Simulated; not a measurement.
# HF/def2-SVP run of C3H6S2 (1,3-dithiolane)

What is the electronic atomisation energy of C3H6S2 (1,3-dithiolane) at HF/def2-SVP? 

The results are computed with an electronic-structure code.

36 further runs of the same task are left out: 36 set aside as unsound or not needed. Runs told in other sessions of the task aren't counted.

## 1. The system as given

The species is C3H6S2 (11 atoms), meant as a singlet with charge 0. SMILES: `C1CSCS1`. The shape is that of a PBE0-D4/def2-TZVP optimisation. This is one conformer, not always the lowest.

Bond lengths: C1–C2 1.513 Å, C2–S3 1.813 Å, S3–C4 1.822 Å, C1–S5 1.801 Å, C4–S5 1.798 Å, C1–H6 1.092 Å, C1–H7 1.092 Å, C2–H8 1.093 Å, C2–H9 1.091 Å, C4–H10 1.090 Å, C4–H11 1.091 Å. Some angles: C1–C2–S3 108.3°, C2–C1–S5 107.1°, C2–S3–C4 97.3°, S3–C4–S5 109.6°, C1–S5–C4 93.9°, C1–C2–H8 111.4°, C1–C2–H9 110.7°, S3–C2–H8 107.4°, S3–C2–H9 109.8°, C2–C1–H6 111.7°.

## 2. A single-point energy at HF/def2-SVP

File in.yaml:

```yaml
crystal:
  periodic: [false, false, false]
  atoms:
    - symbol: C
      position_ang: [-0.884140, 0.667400, 0.338740]
    - symbol: C
      position_ang: [-0.052770, -0.244590, 1.214210]
    - symbol: S
      position_ang: [0.856960, -1.389600, 0.143020]
    - symbol: C
      position_ang: [0.834790, -0.363800, -1.362210]
    - symbol: S
      position_ang: [0.194950, 1.270030, -0.970780]
    - symbol: H
      position_ang: [-1.248450, 1.536470, 0.891130]
    - symbol: H
      position_ang: [-1.738290, 0.135820, -0.086800]
    - symbol: H
      position_ang: [-0.681680, -0.845980, 1.875110]
    - symbol: H
      position_ang: [0.648260, 0.334130, 1.817040]
    - symbol: H
      position_ang: [1.849710, -0.244340, -1.742040]
    - symbol: H
      position_ang: [0.220690, -0.855530, -2.117420]
basis:
  gaussian: {orbitals: def2-SVP}
magnetization: {spin_polarized: false}
hamiltonian: {xc: hf}
accuracy: high
output: {orbitals: {seedname: orbitals}}
```

The run is started by

```bash
$ dft run in.yaml --threads 1 --pin off --max-ram 3480MiB --events-out events.jsonl --progress --plain --runs-dir runs
```

Standard output:

```text
Warning: RAYON_NUM_THREADS=1 ignored (pool sized by the plan → 1); use --threads N
Functional definition: HF
  name "HF"
  exchange = exact_x
  correlation = 0
2572 factors; integrals over basis functions are off by at most 4.0e-9 eV
mean field evaluation 1: about -24809.7940 eV, gradient 2.1e1 eV
mean field evaluation 2: about -24809.8018 eV, gradient 2.1e1 eV
mean field evaluation 4: about -24811.4716 eV, gradient 2.8e0 eV
mean field evaluation 8: about -24811.4949 eV, gradient 7.1e-5 eV
mean field -24811.49491081 eV, -911.8056201371 hartree, gradient 3.0e-8 eV, S^2 0.000000; 0 other end points of the search recorded, 0 dependent functions left out
reference -24811.49491081 eV, -911.8056201371 hartree; 28, 28 occupied and 80, 80 virtual orbitals, 2572 factors
Total energy: -24811.49491081 eV, -911.8056201371 hartree
```

Wall time 6.6 s (1 thread of Arm Neoverse V1, shared host); peak memory 0.38 GiB.

## 3. The C atom, same level

File in.yaml:

```yaml
crystal:
  periodic: [false, false, false]
  atoms:
    - {symbol: C, position_ang: [0.000000, 0.000000, 0.000000]}
basis:
  gaussian: {orbitals: def2-SVP}
total_charge: 0
magnetization: {spin_polarized: true, initial_magnetization: 2}
hamiltonian: {xc: hf}
accuracy: high
```

Run the same way, it converges to -37.64523 Eh (log not shown).

## 4. The H atom at the same level

File job.yaml:

```yaml
crystal:
  periodic: [false, false, false]
  atoms:
    - symbol: H
      position_ang: [0.000000, 0.000000, 0.000000]
basis:
  gaussian:
    orbitals: def2-SVP
accuracy: high
hamiltonian:
  xc: hf
magnetization:
  spin_polarized: true
  initial_magnetization: 1
```

Run the same way, it converges to -0.49928 Eh (log not shown).

## 5. The S atom at the same level

File job.yaml:

```yaml
crystal:
  periodic: [false, false, false]
  atoms:
    - symbol: S
      position_ang: [0.000000, 0.000000, 0.000000]
basis:
  gaussian:
    orbitals: def2-SVP
magnetization:
  spin_polarized: true
  initial_magnetization: 2
hamiltonian:
  xc: hf
accuracy: high
```

The run is started by

```bash
$ dft run job.yaml --threads 1 --pin off --max-ram 3480MiB --events-out events.jsonl --progress --plain --runs-dir runs
```

Standard output:

```text
Warning: RAYON_NUM_THREADS=1 ignored (pool sized by the plan → 1); use --threads N
[... 4 set-up lines as earlier in the session ...]
134 factors; integrals over basis functions are off by at most 2.4e-9 eV
mean field evaluation 1: about -10812.7205 eV, gradient 4.5e0 eV
mean field evaluation 2: about -10812.7277 eV, gradient 4.4e0 eV
mean field evaluation 4: about -10812.8889 eV, gradient 3.3e-1 eV
mean field evaluation 8: about -10812.8905 eV, gradient 4.3e-3 eV
mean field evaluation 16: about -10812.8905 eV, gradient 2.9e-8 eV
mean field evaluation 32: about -10812.8687 eV, gradient 1.5e0 eV
mean field -10812.89049578 eV, -397.3663964793 hartree, gradient 2.9e-8 eV, S^2 2.006355; 0 other end points of the search recorded, 0 dependent functions left out
reference -10812.89049578 eV, -397.3663964793 hartree; 9, 7 occupied and 9, 11 virtual orbitals, 134 factors
Total energy: -10812.89049578 eV, -397.3663964793 hartree
```

It took 0.08 s on 1 thread of Arm Neoverse V1, shared host.

## 6. Summary of results

Level: HF/def2-SVP.

| quantity | value |
| --- | --- |
| molecule: total energy | -911.80562 Eh |
| molecule: HOMO energy | -9.30 eV |
| molecule: LUMO energy | 4.38 eV |
| molecule: HOMO–LUMO gap | 13.68 eV |
| C atom: total energy | -37.64523 Eh |
| C atom: ⟨S²⟩ | 2.007 |
| H atom: total energy | -0.49928 Eh |
| H atom: ⟨S²⟩ | 0.750 |
| S atom: total energy | -397.36640 Eh |
| S atom: ⟨S²⟩ | 2.006 |
| electronic atomisation energy | 31.061 eV |

Taking the molecule apart into free atoms costs 31.06 eV (2997 kJ/mol), before zero-point energy and without spin-orbit coupling. Hartree–Fock lacks the correlation of the bonding pairs, which as a rule makes this value much too low; in minimal bases other errors can mask that.
